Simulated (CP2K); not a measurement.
# C3H5ClSi (SMILES Cl/C=C1/C[SiH2]1): MNDOD

What is the energy difference between two shapes of C3H5ClSi at MNDOD? 

The calculation is run with CP2K 2026.2.

3 further runs of the same task are left out: 3 set aside as unsound or not needed.

### Step 1. Starting point

C3H5ClSi: 10 atoms, total charge 0, spin state singlet. SMILES: `Cl/C=C1/C[SiH2]1`. The coordinates come from a GFN2-xTB relaxation.

Bond lengths: Cl1–C2 1.735 Å, C2–C3 1.310 Å, C3–C4 1.507 Å, C3–Si5 1.856 Å, C4–Si5 1.901 Å, C2–H6 1.081 Å, C4–H7 1.083 Å, C4–H8 1.083 Å, Si5–H9 1.451 Å, Si5–H10 1.451 Å. Some angles: Cl1–C2–C3 122.3°, C2–C3–C4 136.1°, C2–C3–Si5 155.9°, C4–C3–Si5 67.9°, C3–C4–Si5 64.8°, C3–Si5–C4 47.3°, Cl1–C2–H6 112.4°, C3–C2–H6 125.3°, C3–C4–H7 115.4°, C3–C4–H8 115.4°.

### Step 2. Energy and forces at MNDOD

molecule.xyz reads:

```xyz
10

Cl    -2.153340     1.302570     1.702000
C     -1.368560    -0.088060     1.022330
C     -0.322570     0.011220     0.240090
C      0.578910    -0.946630    -0.495410
Si     1.012100     0.893250    -0.701740
H     -1.842540    -1.013990     1.317870
H      1.174190    -1.599080     0.131080
H      0.108340    -1.504920    -1.295250
H      0.663190     1.534750    -1.955980
H      2.150270     1.410880     0.035010
```

run.inp reads:

```
&GLOBAL
  PROJECT_NAME run
  RUN_TYPE ENERGY_FORCE
  PRINT_LEVEL MEDIUM
&END GLOBAL

&FORCE_EVAL
  METHOD QS
  &DFT
    ! Quickstep
    &QS
      METHOD MNDOD
      EPS_DEFAULT 1.0E-10
      &SE
        &COULOMB
          CUTOFF [angstrom] 50
          RC_RANGE [angstrom] 0
        &END COULOMB
        &EXCHANGE
          CUTOFF [angstrom] 50
          RC_RANGE [angstrom] 0
        &END EXCHANGE
      &END SE
    &END QS
    &POISSON
      PERIODIC NONE
      POISSON_SOLVER ANALYTIC
    &END POISSON
    ! self-consistent field
    &SCF
      SCF_GUESS ATOMIC
      EPS_SCF 1.0E-07
      MAX_SCF 50
      &OT
        MINIMIZER DIIS
        PRECONDITIONER FULL_SINGLE_INVERSE
      &END OT
      &OUTER_SCF
        EPS_SCF 1.0E-07
        MAX_SCF 8
      &END OUTER_SCF
    &END SCF
    &PRINT
      &MOMENTS
        PERIODIC F
        REFERENCE COM
        MAX_MOMENT 1
      &END MOMENTS
      &MO_CUBES
        NLUMO 1
        NHOMO -1
        WRITE_CUBE F
      &END MO_CUBES
      &HIRSHFELD OFF
      &END HIRSHFELD
    &END PRINT
  &END DFT
  ! atoms, cell and kinds
  &SUBSYS
    &CELL
      ABC 20.3 19.1 19.7
      PERIODIC NONE
    &END CELL
    &TOPOLOGY
      COORD_FILE_NAME molecule.xyz
      COORD_FILE_FORMAT XYZ
      &CENTER_COORDINATES
      &END CENTER_COORDINATES
    &END TOPOLOGY
  &END SUBSYS
  &PRINT
    &FORCES ON
    &END FORCES
  &END PRINT
&END FORCE_EVAL
```

The run is started by

```bash
OMP_NUM_THREADS=1 cp2k.psmp run.inp > run.out
```

Log:

```text
CP2K| version string:                                       CP2K version 2026.2
[...]
 GLOBAL| Method name                                                        CP2K
[...]
 GLOBAL| Run type                                                   ENERGY_FORCE
[...]
                             - Atoms:                                         10
[...]
                             - Spherical basis functions:                     35
[...]
 Number of electrons:                                                         28
[...]
     1 OT DIIS     0.80E-01    0.0     0.28095658       -23.8494776771 -2.38E+01
[...]
    20 OT DIIS     0.80E-01    0.0     0.00000009       -29.5419743608 -6.15E-12
  *** SCF run converged in    20 steps ***
  Core-core repulsion energy [eV]:                           1797.40523719582507
  Core Hamiltonian energy [eV]:                             -1257.93148542973586
  Two-electron integral energy [eV]:                        -2686.70351195878720
  Electronic energy [eV]:                                   -2601.28324140912946
  Total energy [eV]:                                         -803.87800421330439
  Atomic reference energy [eV]:                               805.62915103778448
  Heat of formation [kcal/mol]:                                40.38240830609214
[...]
 SE_DIPOLE| Moment [Debye]         -1.31701309       0.49300634       1.01576579
 SE_DIPOLE| Derivative [a.u.]       0.00000000       0.00000000       0.00000000
 *** WARNING in qs_scf_post_se.F:140 :: Printing of MO cube files not ***
 *** implemented for Semi-Empirical method.                           ***
 ENERGY| Total FORCE_EVAL ( QS ) energy [hartree]            -29.541974360838751
 FORCES| Atomic forces [hartree/bohr]
 FORCES|   Atom     x               y               z               |f|
 FORCES|      1 -2.44093552E-03  4.90376032E-03  2.16987409E-03   5.89180660E-03
 FORCES|      2 -1.82053922E-02  1.79073551E-03  1.35006116E-02   2.27356449E-02
 FORCES|      3  1.52962383E-02  2.49085046E-02 -9.57970514E-03   3.07600270E-02
 FORCES|      4  1.23454353E-02  1.29219386E-02 -8.61166051E-03   1.98380182E-02
 FORCES|      5 -3.86055863E-04 -7.42839661E-03 -2.68009837E-04   7.44324825E-03
 FORCES|      6 -6.95238589E-03 -9.41003892E-03  4.73275465E-03   1.26207555E-02
 FORCES|      7  1.21563351E-02 -1.17597847E-02  8.72932581E-03   1.90333956E-02
 FORCES|      8 -5.56063903E-03 -1.02635549E-02 -1.50268480E-02   1.90280694E-02
 FORCES|      9  8.88637219E-03 -3.80862269E-03  1.82672709E-02   2.06680044E-02
 FORCES|     10 -1.51389724E-02 -1.85454124E-03 -1.39136136E-02   2.06450103E-02
 FORCES| Sum    -1.72778458E-15  1.02695630E-15  4.85722573E-16
 FORCES| Total atomic force                                       2.06780203E-15
[...]
```

Run time: 0.64 s. Hardware: 1 thread of Arm Neoverse V2, shared host.

### Step 3. The distorted shape, same level

Changes to molecule.xyz since step 2:

```diff
@@ -4,3 +4,3 @@
 C     -1.368560    -0.088060     1.022330
-C     -0.322570     0.011220     0.240090
+C     -0.456050    -0.076991     0.334282
 C      0.578910    -0.946630    -0.495410
```

run.inp reads:

```
&GLOBAL
   PROJECT_NAME run
   RUN_TYPE ENERGY_FORCE
   PRINT_LEVEL MEDIUM
&END

&FORCE_EVAL
   METHOD QS
   &DFT
      &QS
         METHOD MNDOD
         EPS_DEFAULT 1.0E-10
         &SE
            &COULOMB
               CUTOFF [angstrom] 50
               RC_RANGE [angstrom] 0
            &END
            &EXCHANGE
               CUTOFF [angstrom] 50
               RC_RANGE [angstrom] 0
            &END
         &END
      &END
      &POISSON
         PERIODIC NONE
         POISSON_SOLVER ANALYTIC
      &END
      ! self-consistent field
      &SCF
         SCF_GUESS ATOMIC
         EPS_SCF 1.0E-07
         MAX_SCF 50
         &OT
            MINIMIZER DIIS
            PRECONDITIONER FULL_SINGLE_INVERSE
         &END
         &OUTER_SCF
            EPS_SCF 1.0E-07
            MAX_SCF 8
         &END
      &END
      ! extra output
      &PRINT
         &MOMENTS
            PERIODIC F
            REFERENCE COM
            MAX_MOMENT 1
         &END
         &MO_CUBES
            NLUMO 1
            NHOMO -1
            WRITE_CUBE F
         &END
         &HIRSHFELD OFF
         &END
      &END
   &END
   ! structure
   &SUBSYS
      ! box in angstrom
      &CELL
         ABC 20.3 19.1 19.7
         PERIODIC NONE
      &END
      &TOPOLOGY
         COORD_FILE_NAME molecule.xyz
         COORD_FILE_FORMAT XYZ
         &CENTER_COORDINATES
         &END
      &END
   &END
   &PRINT
      &FORCES ON
      &END
   &END
&END
```

The run is started by

```bash
OMP_NUM_THREADS=1 cp2k.psmp run.inp > run.out
```

Log:

```text
CP2K| version string:                                       CP2K version 2026.2
[...]
 GLOBAL| Method name                                                        CP2K
[...]
 GLOBAL| Run type                                                   ENERGY_FORCE
[...]
                             - Atoms:                                         10
[...]
                             - Spherical basis functions:                     35
[...]
 Number of electrons:                                                         28
[...]
     1 OT DIIS     0.80E-01    0.0     0.27622742       -23.7215126111 -2.37E+01
[...]
    21 OT DIIS     0.80E-01    0.0     0.00000007       -29.4692179975 -1.64E-12
  *** SCF run converged in    21 steps ***
  Core-core repulsion energy [eV]:                           1803.37590829774967
  Core Hamiltonian energy [eV]:                             -1259.06324278683792
  Two-electron integral energy [eV]:                        -2692.42173678808149
  Electronic energy [eV]:                                   -2605.27411118087866
  Total energy [eV]:                                         -801.89820288312910
  Atomic reference energy [eV]:                               805.62915103778448
  Heat of formation [kcal/mol]:                                86.03771519551705
[...]
 SE_DIPOLE| Moment [Debye]         -2.30357976       0.44174345       1.75229215
 SE_DIPOLE| Derivative [a.u.]       0.00000000       0.00000000       0.00000000
 *** WARNING in qs_scf_post_se.F:140 :: Printing of MO cube files not ***
 *** implemented for Semi-Empirical method.                           ***
 ENERGY| Total FORCE_EVAL ( QS ) energy [hartree]            -29.469217997523124
 FORCES| Atomic forces [hartree/bohr]
 FORCES|   Atom     x               y               z               |f|
 FORCES|      1 -1.14801727E-02  1.68025092E-02  9.74999649E-03   2.25650418E-02
 FORCES|      2 -2.67996122E-01 -2.05448575E-02  2.00463116E-01   3.35305046E-01
 FORCES|      3  3.55566268E-01  3.66482398E-02 -2.65034133E-01   4.44987142E-01
 FORCES|      4 -2.12386173E-02  4.14740399E-02  1.83031415E-02   5.00617602E-02
 FORCES|      5 -3.14500554E-02 -3.37063014E-02  2.12723366E-02   5.07713802E-02
 FORCES|      6 -2.20759354E-02 -1.49889688E-02  1.57980433E-02   3.10095837E-02
 FORCES|      7  1.25683807E-02 -9.88168339E-03  8.30238760E-03   1.80150354E-02
 FORCES|      8 -4.92435448E-03 -8.39822003E-03 -1.51302505E-02   1.79917716E-02
 FORCES|      9  7.60102972E-03 -4.68514301E-03  1.93210417E-02   2.12844749E-02
 FORCES|     10 -1.65704208E-02 -2.71961475E-03 -1.30456795E-02   2.12641695E-02
 FORCES| Sum    -9.02056208E-17  1.27675648E-15  2.22044605E-16
 FORCES| Total atomic force                                       1.29905657E-15
[...]
```

Wall time 0.66 s (1 thread of Arm Neoverse V2, shared host).

### Step 4. Summary of results

Level: MNDOD.

| quantity | value |
| --- | --- |
| first shape: total energy | -29.54197 Eh |
| first shape: dipole moment | 1.73 D |
| first shape: heat of formation at this unrelaxed shape | 40.4 kcal/mol |
| first shape: largest force on an atom | 1.582 eV/Å |
| distorted shape: total energy | -29.46922 Eh |
| distorted shape: dipole moment | 2.93 D |
| distorted shape: heat of formation at this unrelaxed shape | 86.0 kcal/mol |
| distorted shape: largest force on an atom | 22.882 eV/Å |
| energy change with the atoms displaced | 1.980 eV |

What this shows: With the atoms displaced the energy rises by 1.98 eV (191 kJ/mol). The first shape isn't relaxed at this level, so the change isn't measured from a minimum. The largest force (first shape) is 1.58 eV/Å: the shape isn't a stationary point for this species at this level.
